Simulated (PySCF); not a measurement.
# TPSSh-D3(op)/pc-0 (SMD nitromethane, max memory mb 1860) run of [GeH5]− (SMILES [H][Ge-]([H])([H])([H])[H])

What is the vertical singlet–triplet gap of [GeH5]− at TPSSh-D3(op)/pc-0 (SMD nitromethane, max memory mb 1860)? 

The results are computed with PySCF 2.14.0.

## (1) The molecule

The species is [GeH5]− (6 atoms), meant as a singlet with charge -1. SMILES: `[H][Ge-]([H])([H])([H])[H]`. Geometry: a GFN2-xTB relaxation, a rough one for these elements and not checked as a minimum.

Bond lengths: Ge1–H2 1.762 Å, Ge1–H3 1.782 Å, Ge1–H4 1.515 Å, Ge1–H5 1.514 Å, Ge1–H6 1.514 Å. Angles: H2–Ge1–H3 179.8°, H2–Ge1–H4 90.4°, H2–Ge1–H5 90.0°, H2–Ge1–H6 90.3°, H3–Ge1–H4 89.6°, H3–Ge1–H5 89.8°, H3–Ge1–H6 89.8°, H4–Ge1–H5 120.0°, H4–Ge1–H6 120.0°, H5–Ge1–H6 120.0°.

## (2) Energy and gradient at TPSSh-D3(op)/pc-0 (SMD nitromethane, max memory mb 1860)

Contents of job.py:

```python
from pyscf import gto, dft, solvent

mol = gto.M(
    atom='''
Ge   0.000170  -0.001050   0.006590
H   -0.023480  -0.005740   1.768690
H    0.022000   0.009450  -1.774870
H    1.514900   0.010990   0.015670
H   -0.767040   1.304120   0.000050
H   -0.746540  -1.317780  -0.016130
''',
    spin=0,
    charge=-1,
    max_memory=1860,
    symmetry=True,
    verbose=4,
    basis='pc-0',
)

myscf = dft.RKS(mol, xc='tpssh')
myscf = myscf.SMD()
myscf.with_solvent.solvent = 'nitromethane'
myscf.disp = 'd3op'
myscf.kernel()

e_final = myscf.e_tot
print(f'total energy: {e_final:.8f} hartree')
grad = myscf.nuc_grad_method().kernel()
myscf.analyze()
```

Command:

```sh
$ OMP_NUM_THREADS=1 python job.py
```

Standard output:

```text
PySCF version 2.14.0

[INPUT] num. atoms = 6
[INPUT] num. electrons = 38
[INPUT] charge = -1
[INPUT] spin (= nelec alpha-beta = 2S) = 0
[INPUT] symmetry True subgroup None
[INPUT] Mole.unit = angstrom
[INPUT] Symbol           X                Y                Z      unit          X                Y                Z       unit  Magmom
[INPUT]  1 Ge     0.000170000000  -0.001050000000   0.006590000000 AA    0.000321253441  -0.001984212431   0.012453295161 Bohr   0.0
[INPUT]  2 H     -0.023480000000  -0.005740000000   1.768690000000 AA   -0.044370769405  -0.010847027955   3.342339699257 Bohr   0.0
[INPUT]  3 H      0.022000000000   0.009450000000  -1.774870000000 AA    0.041573974740   0.017857911877  -3.354018206707 Bohr   0.0
[INPUT]  4 H      1.514900000000   0.010990000000   0.015670000000 AA    2.862746106104   0.020768090109   0.029612008372 Bohr   0.0
[INPUT]  5 H     -0.767040000000   1.304120000000   0.000050000000 AA   -1.449495526586   2.464429633568   0.000094486306 Bohr   0.0
[INPUT]  6 H     -0.746540000000  -1.317780000000  -0.016130000000 AA   -1.410756141033  -2.490243292429  -0.030481282389 Bohr   0.0

nuclear repulsion = 54.7797145072611
point group symmetry = C1
symmetry origin: [0. 0. 0.]
symmetry axis x: [1. 0. 0.]
symmetry axis y: [0. 1. 0.]
symmetry axis z: [0. 0. 1.]
num. orbitals of irrep A = 32
number of shells = 8
number of NR pGTOs = 64
number of NR cGTOs = 32
basis = pc-0
ecp = {}

******** <class 'pyscf.solvent._attach_solvent.SMDRKS'> ********
method = SMDRKS
initial guess = minao
damping factor = 0
level_shift factor = 0
DIIS = <class 'pyscf.scf.diis.CDIIS'>
diis_start_cycle = 1
diis_space = 8
diis_damp = 0
SCF conv_tol = 1e-09
SCF conv_tol_grad = None
[... 40 lines left out ...]
Solvent Energy = -0.103759520976931
[... 14 lines left out ...]
Solvent Energy = -0.102215612061075
[... 14 lines left out ...]
Solvent Energy = -0.102274664645072
[... 7 lines left out ...]
total energy: -2078.37763750 hartree
[... 24 lines left out ...]
One-electron Energy =                -3011.657539966073273
[... 2 lines left out ...]
DFT Exchange-Correlation Energy =      -80.987610323080631
[... 4 lines left out ...]
MO #2   energy= -49.3054986405492  occ= 2
[... 2 lines left out ...]
MO #5   energy= -44.0478656354545  occ= 2
[... 2 lines left out ...]
MO #8   energy= -4.32845055915368  occ= 2
[... 2 lines left out ...]
MO #11  energy= -1.15097140003212  occ= 2
[... 2 lines left out ...]
MO #14  energy= -1.14572105895702  occ= 2
[... 2 lines left out ...]
MO #17  energy= -0.324131434711043 occ= 2
[... 2 lines left out ...]
MO #20  energy= 0.0515101066494492 occ= 0
[... 2 lines left out ...]
MO #23  energy= 0.132677617718232  occ= 0
[... 2 lines left out ...]
MO #26  energy= 0.658916244325925  occ= 0
[... 2 lines left out ...]
MO #29  energy= 5.44722352888131   occ= 0
[... 2 lines left out ...]
MO #32  energy= 892.380428778624   occ= 0
[... 6 lines left out ...]
pop of  0 Ge 5s           0.00281
pop of  0 Ge 2px          1.99992
pop of  0 Ge 2py          1.99992
pop of  0 Ge 2pz          1.99992
pop of  0 Ge 3px          1.99963
pop of  0 Ge 3py          1.99963
pop of  0 Ge 3pz          1.99952
pop of  0 Ge 4px          0.93081
pop of  0 Ge 4py          0.93089
pop of  0 Ge 4pz          0.94247
pop of  0 Ge 5px          0.00053
pop of  0 Ge 5py          0.00053
pop of  0 Ge 5pz          0.00078
pop of  0 Ge 3dxy         1.99758
pop of  0 Ge 3dyz         2.00000
pop of  0 Ge 3dz^2        1.99950
pop of  0 Ge 3dxz         2.00000
pop of  0 Ge 3dx2-y2      1.99759
pop of  1 H 1s            1.38739
pop of  1 H 2s            0.03329
pop of  2 H 1s            1.40307
pop of  2 H 2s            0.03554
pop of  3 H 1s            1.06717
pop of  3 H 2s            0.00280
pop of  4 H 1s            1.06756
pop of  4 H 2s            0.00282
pop of  5 H 1s            1.06691
pop of  5 H 2s            0.00280
 ** Mulliken atomic charges  **
charge of    0Ge =      0.06935
charge of    1H =     -0.42068
charge of    2H =     -0.43862
charge of    3H =     -0.06997
charge of    4H =     -0.07038
charge of    5H =     -0.06971

WARN: System has nonzero charge -1; the dipole moment is origin-dependent.
Location of origin: [0. 0. 0.]

Dipole moment(X, Y, Z, Debye):  0.00053, -0.01292,  0.17673
```

Wall time 9 s (1 thread of Intel Xeon 6975P-C (Granite Rapids), shared host); peak memory 1.1 GiB.

## (3) The triplet

Contents of run.py:

```python
from pyscf import gto, dft, solvent

mol = gto.Mole()
mol.atom = '''
Ge   0.000170  -0.001050   0.006590
H   -0.023480  -0.005740   1.768690
H    0.022000   0.009450  -1.774870
H    1.514900   0.010990   0.015670
H   -0.767040   1.304120   0.000050
H   -0.746540  -1.317780  -0.016130
'''
mol.spin = 2
mol.basis = 'pc-0'
mol.charge = -1
mol.max_memory = 1860
mol.symmetry = True
mol.verbose = 4
mol.build()

ks = dft.UKS(mol)
ks.xc = 'tpssh'
ks = ks.SMD()
ks.with_solvent.solvent = 'nitromethane'
ks.disp = 'd3op'
ks.kernel()
if not ks.converged:
    ks = ks.newton().run(ks.mo_coeff, ks.mo_occ)

e_tot = ks.e_tot
print('E(%s) = %.9f' % ('TPSSH', e_tot))
grad = ks.nuc_grad_method().kernel()
ks.analyze()
```

Command:

```sh
$ OMP_NUM_THREADS=1 python run.py
```

Standard output:

```text
PySCF version 2.14.0

[INPUT] num. atoms = 6
[INPUT] num. electrons = 38
[INPUT] charge = -1
[INPUT] spin (= nelec alpha-beta = 2S) = 2
[INPUT] symmetry True subgroup None
[INPUT] Mole.unit = angstrom
[INPUT] Symbol           X                Y                Z      unit          X                Y                Z       unit  Magmom
[INPUT]  1 Ge     0.000170000000  -0.001050000000   0.006590000000 AA    0.000321253441  -0.001984212431   0.012453295161 Bohr   0.0
[INPUT]  2 H     -0.023480000000  -0.005740000000   1.768690000000 AA   -0.044370769405  -0.010847027955   3.342339699257 Bohr   0.0
[INPUT]  3 H      0.022000000000   0.009450000000  -1.774870000000 AA    0.041573974740   0.017857911877  -3.354018206707 Bohr   0.0
[INPUT]  4 H      1.514900000000   0.010990000000   0.015670000000 AA    2.862746106104   0.020768090109   0.029612008372 Bohr   0.0
[INPUT]  5 H     -0.767040000000   1.304120000000   0.000050000000 AA   -1.449495526586   2.464429633568   0.000094486306 Bohr   0.0
[INPUT]  6 H     -0.746540000000  -1.317780000000  -0.016130000000 AA   -1.410756141033  -2.490243292429  -0.030481282389 Bohr   0.0

nuclear repulsion = 54.7797145072611
point group symmetry = C1
symmetry origin: [0. 0. 0.]
symmetry axis x: [1. 0. 0.]
symmetry axis y: [0. 1. 0.]
symmetry axis z: [0. 0. 1.]
num. orbitals of irrep A = 32
number of shells = 8
number of NR pGTOs = 64
number of NR cGTOs = 32
basis = pc-0
ecp = {}

******** <class 'pyscf.solvent._attach_solvent.SMDUKS'> ********
method = SMDUKS
initial guess = minao
damping factor = 0
level_shift factor = 0
DIIS = <class 'pyscf.scf.diis.CDIIS'>
diis_start_cycle = 1
diis_space = 8
diis_damp = 0
SCF conv_tol = 1e-09
SCF conv_tol_grad = None
[... 33 lines left out ...]
Solvent Energy = -0.00243313518108807
[... 10 lines left out ...]
Solvent Energy = -0.0934208745486811
[... 8 lines left out ...]
Solvent Energy = -0.0897883789646191
[... 8 lines left out ...]
Solvent Energy = -0.0906844182284866
[... 8 lines left out ...]
Solvent Energy = -0.0905392167076023
[... 8 lines left out ...]
Solvent Energy = -0.0905830995885955
[... 8 lines left out ...]
Solvent Energy = -0.0905862848812611
[... 8 lines left out ...]
Solvent Energy = -0.0905865066091519
[... 8 lines left out ...]
Solvent Energy = -0.0905865965520222
[... 8 lines left out ...]
Solvent Energy = -0.0905866163263096
[... 8 lines left out ...]
Solvent Energy = -0.0905866208458687
[... 25 lines left out ...]
Total Energy =                       -2078.203222198716958
[... 1 line left out ...]
One-electron Energy =                -3013.612382244803030
[... 1 line left out ...]
Two-electron Coulomb Energy =          961.712342098962267
[... 2 lines left out ...]
Empirical Dispersion Energy =           -0.000883775912282
[... 3 lines left out ...]
MO #2   energy= -49.2239469848067  | -49.2221555052347  occ= 1 | 1
[... 2 lines left out ...]
MO #32  energy= 892.468154262864   | 892.471024877429   occ= 0 | 0
[... 1 line left out ...]
To work with the spin densities directly, `use mulliken_meta_spin()` only printing them here.

 ** Mulliken spin pop alpha/beta on meta-lowdin orthogonal AOs **
 ** Mulliken Spin Density (per AO)  **
spin_pop of  0 Ge 1s        0.00000
spin_pop of  0 Ge 2s        0.00009
spin_pop of  0 Ge 3s        0.00066
spin_pop of  0 Ge 4s        0.35063
spin_pop of  0 Ge 5s        0.00000
spin_pop of  0 Ge 2px      -0.00000
spin_pop of  0 Ge 2py      -0.00000
spin_pop of  0 Ge 2pz      -0.00000
spin_pop of  0 Ge 3px      -0.00001
spin_pop of  0 Ge 3py      -0.00001
spin_pop of  0 Ge 3pz      -0.00002
spin_pop of  0 Ge 4px      -0.05017
spin_pop of  0 Ge 4py      -0.04990
spin_pop of  0 Ge 4pz      -0.11144
spin_pop of  0 Ge 5px      -0.00012
spin_pop of  0 Ge 5py      -0.00011
spin_pop of  0 Ge 5pz      -0.00028
spin_pop of  0 Ge 3dxy     -0.00001
spin_pop of  0 Ge 3dyz      0.00000
spin_pop of  0 Ge 3dz^2     0.00303
spin_pop of  0 Ge 3dxz      0.00000
spin_pop of  0 Ge 3dx2-y2   -0.00000
spin_pop of  1 H 1s        0.46804
spin_pop of  1 H 2s        0.02247
spin_pop of  2 H 1s        0.50378
spin_pop of  2 H 2s        0.02383
spin_pop of  3 H 1s        0.23511
spin_pop of  3 H 2s        0.04607
spin_pop of  4 H 1s        0.23382
spin_pop of  4 H 2s        0.04545
spin_pop of  5 H 1s        0.23347
spin_pop of  5 H 2s        0.04563
 ** Mulliken Spin Density (per atom)  **
spin density of  0 Ge =      0.14234
spin density of  1 H =      0.49051
spin density of  2 H =      0.52760
spin density of  3 H =      0.28118
spin density of  4 H =      0.27928
spin density of  5 H =      0.27910
 ** Mulliken pop alpha/beta on meta-lowdin orthogonal AOs **
 ** Mulliken pop       alpha | beta **
pop of  0 Ge 1s        0.99946 | 0.99946
pop of  0 Ge 2s        0.99945 | 0.99935
pop of  0 Ge 3s        0.99970 | 0.99904
[... 29 lines of this table left out ...]
In total            20.00000 | 18.00000
 ** Mulliken atomic charges   ( Nelec_alpha | Nelec_beta ) **
charge of  0Ge =     -0.16543  (    16.15388     16.01155 )
charge of  1H =     -0.11807  (     0.80429      0.31378 )
charge of  2H =     -0.11364  (     0.82062      0.29302 )
charge of  3H =     -0.20208  (     0.74163      0.46045 )
charge of  4H =     -0.20000  (     0.73964      0.46036 )
charge of  5H =     -0.20078  (     0.73994      0.46084 )

WARN: System has nonzero charge -1; the dipole moment is origin-dependent.
Location of origin: [0. 0. 0.]

Dipole moment(X, Y, Z, Debye): -0.01612,  0.00579, -0.03026
```

It took 12 s on 1 thread of Intel Xeon 6975P-C (Granite Rapids), shared host; peak memory 1.1 GiB.

## (4) Outcome

Level: TPSSh-D3(op)/pc-0 (SMD nitromethane, max memory mb 1860).

| quantity | value |
| --- | --- |
| singlet: total energy | -2078.37764 Eh |
| singlet: HOMO energy | -4.55 eV |
| singlet: LUMO energy | 1.40 eV |
| singlet: HOMO–LUMO gap (to an unbound level, set by the basis) | 5.95 eV |
| singlet: dispersion energy | -2.32 kJ/mol |
| singlet: solvent term in the energy | -268.5 kJ/mol |
| singlet: largest force on an atom | 1.135 eV/Å |
| triplet: total energy | -2078.20322 Eh |
| triplet: HOMO energy (highest over α and β) | 0.31 eV |
| triplet: dispersion energy | -2.32 kJ/mol |
| triplet: solvent term in the energy | -237.8 kJ/mol |
| triplet: ⟨S²⟩ | 2.018 |
| triplet: largest force on an atom | 3.616 eV/Å |
| vertical energy of the triplet above the singlet | 4.746 eV |

At this shape the triplet lies 4.75 eV (458 kJ/mol) above the singlet. For an anion a state so high probably lies above electron detachment. The largest force (singlet) is 1.13 eV/Å: the shape isn't a stationary point for this species at this level. The HOMO (triplet) lies at positive energy, 0.31 eV; only total energies tell whether the electron is bound.
